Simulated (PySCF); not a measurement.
# C₅H₁₄BP: a tour of settings, part 3 of 4

PySCF 2.14.0. Atoms count from 0.

### Step 5. J couplings: BLYP/IGLO-II

Job settings and geometry (Å):

```
{"job": {"kind": "j", "xc": "BLYP", "basis": "IGLO-II"}, "charge": 0, "multiplicity": 1}
C     -2.485047     0.506222     0.749440
C     -1.027466     0.216574     0.440208
C     -0.721258    -1.003751    -0.441367
C      0.255835    -0.142008    -1.268707
B      1.834831    -0.407310    -0.989757
P      2.155900    -0.316245     0.907687
C     -0.333791     1.115186    -0.595081
H     -2.584038     1.454941     1.274645
H     -3.063396     0.562379    -0.170527
H     -2.907675    -0.279677     1.373523
H     -0.462302     0.180084     1.382239
H     -0.286661    -1.868579     0.065520
H     -1.593248    -1.334041    -1.004865
H      0.056966    -0.184719    -2.341757
H      2.556097     0.442474    -1.424262
H      2.204860    -1.509897    -1.270566
H      1.961917     0.832767     1.654799
H      1.609820    -1.212742     1.809749
H      3.476699    -0.517371     1.273471
H      0.391472     1.833268    -0.204590
H     -1.048435     1.649388    -1.220271
```

With the program's defaults for keys left out, this is: BLYP/IGLO-II indirect spin-spin coupling, non-relativistic, gas phase.

Log:

```text
coarse grid: 16824 points
cycle   1  E = -564.8024756919  dE =  4.659e-01  |g| = 7.882e-01  |ddm| = 3.423e+00
cycle   2  E = -564.2821374457  dE =  5.203e-01  |g| = 1.509e+00  |ddm| = 3.157e+00
cycle   3  E = -564.9756691801  dE = -6.935e-01  |g| = 1.988e-01  |ddm| = 2.666e+00
cycle   4  E = -564.9830013206  dE = -7.332e-03  |g| = 1.112e-01  |ddm| = 2.927e-01
cycle   5  E = -564.9858285803  dE = -2.827e-03  |g| = 2.099e-02  |ddm| = 9.600e-02
cycle   6  E = -564.9859404726  dE = -1.119e-04  |g| = 6.285e-03  |ddm| = 2.927e-02
cycle   7  E = -564.9859498437  dE = -9.371e-06  |g| = 1.554e-03  |ddm| = 7.891e-03
final grid: 154384 points
cycle   8  E = -564.9902108776  dE = -1.253e-04  |g| = 9.502e-03  |ddm| = 6.590e-02
cycle   9  E = -564.9901711968  dE =  3.968e-05  |g| = 1.527e-02  |ddm| = 2.152e-02
cycle  10  E = -564.9902324654  dE = -6.127e-05  |g| = 1.625e-03  |ddm| = 1.534e-02
cycle  11  E = -564.9902330394  dE = -5.740e-07  |g| = 6.199e-04  |ddm| = 2.228e-03
cycle  12  E = -564.9902331272  dE = -8.785e-08  |g| = 1.046e-04  |ddm| = 4.906e-04
cycle  13  E = -564.9902331298  dE = -2.559e-09  |g| = 2.841e-05  |ddm| = 1.249e-04
cycle  14  E = -564.9902331300  dE = -1.789e-10  |g| = 1.301e-05  |ddm| = 4.293e-05
converged SCF energy = -564.9902331300

Indirect spin-spin couplings (Hz)
  i      j    bonds     total        FC       PSO       DSO        SD
  0 C    1 C    1     30.650    31.062    -0.635     0.224         -
  0 C    2 C    2     -0.707    -0.494    -0.221     0.008         -
  0 C    3 C    3      5.236     5.281     0.010    -0.055         -
  0 C    5 P    5     -0.420    -0.406     0.043    -0.048    -0.009
  0 C    6 C    2     -0.689    -0.471    -0.226     0.008         -
  0 C    7 H    1    120.112   118.390     1.034     0.688         -
  0 C    8 H    1    125.525   123.890     0.911     0.724         -
  0 C    9 H    1    120.299   118.580     1.030     0.689         -
  0 C   10 H    2     -1.113    -1.058     0.020    -0.074         -
  0 C   11 H    3      2.009     2.058     0.181    -0.230         -
  0 C   12 H    3      7.771     7.750    -0.109     0.129         -
  0 C   13 H    4      0.715     0.763     0.182    -0.230         -
  0 C   14 H    5     -0.171    -0.160     0.205    -0.216         -
  0 C   15 H    5     -0.167    -0.155     0.204    -0.216         -
  0 C   16 H    6      0.281     0.276     0.046    -0.042         -
  0 C   17 H    6      0.285     0.281     0.048    -0.044         -
  0 C   18 H    6      0.416     0.474     0.203    -0.261         -
  0 C   19 H    3      2.025     2.074     0.180    -0.229         -
  0 C   20 H    3      7.788     7.768    -0.110     0.130         -
  1 C    2 C    1     23.765    22.862     0.641     0.262         -
  1 C    3 C    2     -5.519    -5.418    -0.181     0.081         -
  1 C    4 B    3      0.409     0.391     0.034    -0.005    -0.011
  1 C    5 P    4     -0.792    -0.711    -0.069     0.071    -0.082
  1 C    6 C    1     23.774    22.880     0.632     0.262         -
  1 C    7 H    2     -3.162    -3.134     0.022    -0.050         -
  1 C    8 H    2     -3.213    -3.240     0.063    -0.035         -
  1 C    9 H    2     -3.159    -3.133     0.024    -0.049         -
  1 C   10 H    1    120.679   118.869     0.542     1.269         -
  1 C   11 H    2     -2.523    -2.692     0.225    -0.056         -
  1 C   12 H    2     -2.671    -2.929     0.291    -0.032         -
  1 C   13 H    3      7.260     7.392     0.218    -0.351         -
  1 C   14 H    4     -0.404    -0.396     0.177    -0.185         -
  1 C   15 H    4     -0.392    -0.384     0.175    -0.184         -
  1 C   16 H    5      1.240     1.227    -0.200     0.213         -
  1 C   17 H    5      1.218     1.207    -0.196     0.208         -
  1 C   18 H    5      1.817     1.917     0.228    -0.328         -
  1 C   19 H    2     -2.516    -2.688     0.228    -0.056         -
  1 C   20 H    2     -2.664    -2.922     0.289    -0.031         -
  2 C    3 C    1     22.233    21.147     0.836     0.249         -
  2 C    4 B    2     -1.551    -1.396    -0.147     0.041    -0.049
  2 C    5 P    3     10.427    10.552    -0.112     0.045    -0.058
  2 C    6 C    2     -5.026    -4.865    -0.222     0.061         -
  2 C    7 H    3     11.130    11.196     0.324    -0.390         -
  2 C    8 H    3      2.665     2.648    -0.055     0.072         -
  2 C    9 H    3      2.980     3.011    -0.052     0.020         -
  2 C   10 H    2     -2.015    -2.201     0.181     0.004         -
  2 C   11 H    1    127.311   125.711     0.568     1.032         -
  2 C   12 H    1    129.385   127.853     0.529     1.004         -
  2 C   13 H    2     -2.953    -3.101     0.228    -0.080         -
  2 C   14 H    3      8.609     8.644     0.228    -0.263         -
  2 C   15 H    3      2.921     2.909    -0.066     0.078         -
  2 C   16 H    4     -0.159    -0.117     0.093    -0.136         -
  2 C   18 H    4     -0.210    -0.111     0.241    -0.339         -
  2 C   19 H    3      8.813     8.953     0.267    -0.407         -
  2 C   20 H    3      0.518     0.614     0.094    -0.190         -
  3 C    4 B    1     47.183    47.245    -0.843     0.299     0.482
  3 C    5 P    2     -0.398     0.323    -0.489     0.060    -0.291
  3 C    6 C    1     22.207    21.130     0.828     0.249         -
  3 C    7 H    4     -0.335    -0.322     0.284    -0.297         -
  3 C    8 H    4     -0.362    -0.344     0.065    -0.083         -
  3 C    9 H    4     -0.324    -0.312     0.282    -0.294         -
  3 C   10 H    3      0.273     0.286     0.085    -0.098         -
  3 C   11 H    2     -1.221    -1.502     0.352    -0.071         -
  3 C   12 H    2     -2.892    -3.092     0.279    -0.078         -
  3 C   13 H    1    127.858   126.212     0.579     1.067         -
  3 C   14 H    2     -2.636    -2.647    -0.113     0.124         -
  3 C   15 H    2     -2.614    -2.625    -0.111     0.122         -
  3 C   16 H    3     -0.088    -0.052     0.060    -0.096         -
  3 C   17 H    3     -0.105    -0.068     0.062    -0.099         -
  3 C   18 H    3      8.835     8.976     0.239    -0.380         -
  3 C   19 H    2     -1.227    -1.509     0.351    -0.069         -
  3 C   20 H    2     -2.889    -3.089     0.278    -0.079         -
  4 B    5 P    1      6.765    11.209    -5.566     0.222     0.900
  4 B    6 C    2     -1.551    -1.396    -0.147     0.041    -0.050
  4 B    8 H    5      0.270     0.270     0.250    -0.259     0.008
  4 B   10 H    4     -0.271    -0.245    -0.040     0.020    -0.006
  4 B   11 H    3      6.523     6.518    -0.234     0.252    -0.012
  4 B   12 H    3      5.557     5.574     0.337    -0.366     0.012
  4 B   13 H    2      0.624     0.554    -0.032    -0.011     0.113
  4 B   14 H    1    105.812   105.190    -0.724     1.033     0.313
  4 B   15 H    1    105.914   105.291    -0.723     1.032     0.313
  4 B   16 H    2      0.115     0.304     0.363    -0.544    -0.008
  4 B   17 H    2      0.157     0.347     0.360    -0.542    -0.009
  4 B   18 H    2      1.976     2.181     0.213    -0.404    -0.013
  4 B   19 H    3      6.532     6.526    -0.236     0.254    -0.012
  4 B   20 H    3      5.551     5.570     0.337    -0.366     0.011
  5 P    6 C    3     10.914    11.045    -0.118     0.046    -0.059
  5 P    7 H    6      0.425     0.453     0.170    -0.154    -0.044
  5 P    8 H    6      2.307     2.343     0.310    -0.312    -0.033
  5 P    9 H    6      0.390     0.418     0.174    -0.159    -0.044
  5 P   10 H    5      3.347     3.251    -0.228     0.641    -0.317
  5 P   12 H    4     -0.958    -0.872     0.391    -0.437    -0.040
  5 P   13 H    3     57.007    56.806     0.501    -0.487     0.187
  5 P   14 H    2     15.423    15.882    -0.950     0.031     0.460
  5 P   15 H    2     15.806    16.262    -0.947     0.031     0.461
  5 P   16 H    1    283.201   279.650     3.122     0.447    -0.017
  5 P   17 H    1    282.856   279.294     3.134     0.446    -0.018
  5 P   18 H    1    281.784   278.091     3.435     0.372    -0.115
  5 P   20 H    4     -0.876    -0.789     0.389    -0.436    -0.040
  6 C    7 H    3      2.698     2.733    -0.046     0.012         -
  6 C    8 H    3      2.936     2.919    -0.064     0.081         -
  6 C    9 H    3     11.153    11.220     0.322    -0.389         -
  6 C   10 H    2     -1.983    -2.171     0.185     0.003         -
  6 C   11 H    3      8.801     8.941     0.267    -0.407         -
  6 C   12 H    3      0.517     0.613     0.094    -0.190         -
  6 C   13 H    2     -2.940    -3.088     0.229    -0.081         -
  6 C   14 H    3      2.883     2.871    -0.066     0.078         -
  6 C   15 H    3      8.597     8.632     0.228    -0.263         -
  6 C   17 H    4     -0.155    -0.111     0.095    -0.138         -
  6 C   18 H    4     -0.171    -0.073     0.240    -0.338         -
  6 C   19 H    1    127.239   125.637     0.567     1.034         -
  6 C   20 H    1    129.425   127.895     0.525     1.005         -
  7 H    8 H    2    -11.357   -11.339     2.415    -2.432         -
  7 H    9 H    2    -11.866   -11.858     2.526    -2.534         -
  7 H   10 H    3      3.617     3.659     0.028    -0.070         -
  7 H   13 H    5     -0.185    -0.094     1.081    -1.172         -
  7 H   18 H    7     -0.207    -0.016     0.662    -0.853         -
  7 H   19 H    4     -0.273    -0.223     0.021    -0.072         -
  7 H   20 H    4     -0.363    -0.321    -0.310     0.268         -
  8 H    9 H    2    -11.302   -11.285     2.420    -2.436         -
  8 H   10 H    3     11.586    11.734     2.418    -2.566         -
  8 H   11 H    4     -0.232    -0.135     1.122    -1.219         -
  8 H   13 H    5     -0.174    -0.128     0.044    -0.090         -
  8 H   18 H    7      0.307     0.502     0.877    -1.072         -
  8 H   19 H    4     -0.226    -0.130     1.099    -1.194         -
  9 H   10 H    3      3.330     3.377     0.071    -0.117         -
  9 H   11 H    4     -0.270    -0.220     0.011    -0.061         -
  9 H   12 H    4     -0.355    -0.318    -0.361     0.324         -
  9 H   13 H    5     -0.185    -0.095     1.067    -1.158         -
  9 H   18 H    7     -0.211    -0.020     0.669    -0.860         -
 10 H   11 H    3      8.231     8.158    -0.570     0.644         -
 10 H   12 H    3      7.632     7.748     2.121    -2.238         -
 10 H   13 H    4     -1.665    -1.494     1.922    -2.093         -
 10 H   16 H    6      0.656     0.277    -2.019     2.397         -
 10 H   17 H    6      0.667     0.294    -2.004     2.378         -
 10 H   18 H    6      0.904     1.398     0.799    -1.293         -
 10 H   19 H    3      8.186     8.114    -0.562     0.635         -
 10 H   20 H    3      7.600     7.716     2.122    -2.238         -
 11 H   12 H    2    -10.722   -10.827     1.964    -1.858         -
 11 H   13 H    3      3.033     3.135     1.594    -1.696         -
 11 H   14 H    4      0.277     0.371     0.965    -1.059         -
 11 H   17 H    5      0.358     0.014    -1.791     2.135         -
 11 H   18 H    5     -0.294     0.085     0.631    -1.010         -
 11 H   19 H    4      2.045     2.207     1.417    -1.578         -
 11 H   20 H    4     -1.064    -0.881     1.961    -2.144         -
 12 H   13 H    3      9.601     9.578    -0.427     0.450         -
 12 H   14 H    4      0.714     0.792     1.237    -1.314         -
 12 H   15 H    4     -0.194    -0.145     0.585    -0.634         -
 12 H   16 H    5      0.185     0.347     1.145    -1.307         -
 12 H   18 H    5     -0.301    -0.026     1.179    -1.453         -
 12 H   19 H    4     -1.063    -0.881     1.959    -2.142         -
 12 H   20 H    4     -0.467    -0.357     0.063    -0.172         -
 13 H   14 H    3      3.256     3.247     0.129    -0.119         -
 13 H   15 H    3      3.146     3.138     0.143    -0.135         -
 13 H   16 H    4     -0.678    -0.479     1.195    -1.394         -
 13 H   17 H    4     -0.669    -0.469     1.197    -1.397         -
 13 H   18 H    4      2.247     2.523     1.215    -1.491         -
 13 H   19 H    3      3.027     3.129     1.593    -1.694         -
 13 H   20 H    3      9.589     9.566    -0.421     0.444         -
 14 H   15 H    2    -10.898   -10.987     0.980    -0.890         -
 14 H   16 H    3      0.882     1.121     0.414    -0.654         -
 14 H   17 H    3     26.283    26.954     1.788    -2.459         -
 14 H   18 H    3      1.937     2.103     0.201    -0.367         -
 14 H   20 H    4     -0.197    -0.148     0.581    -0.629         -
 15 H   16 H    3     26.270    26.942     1.790    -2.462         -
 15 H   17 H    3      1.053     1.288     0.397    -0.631         -
 15 H   18 H    3      1.719     1.888     0.212    -0.382         -
 15 H   19 H    4      0.290     0.384     0.964    -1.059         -
 15 H   20 H    4      0.731     0.809     1.240    -1.318         -
 16 H   17 H    2     -4.051    -3.645     1.010    -1.417         -
 16 H   18 H    2     -7.589    -7.196     1.035    -1.428         -
 16 H   19 H    5      0.358     0.004    -1.833     2.188         -
 17 H   18 H    2     -7.694    -7.304     1.030    -1.420         -
 17 H   20 H    5      0.188     0.353     1.148    -1.313         -
 18 H   19 H    5     -0.304     0.075     0.621    -1.000         -
 18 H   20 H    5     -0.311    -0.037     1.176    -1.451         -
 19 H   20 H    2    -10.733   -10.840     1.958    -1.852         -
```

Run time: 60 s. Hardware: 1 thread of Arm Neoverse V1, shared host; peak memory 0.77 GiB.

In short: J(P5,H16) 282.6 Hz, J(C2,H12) 129.4 Hz, J(C3,H13) 127.9 Hz (means over like pairs).

(Continued in part 4 of 4.)
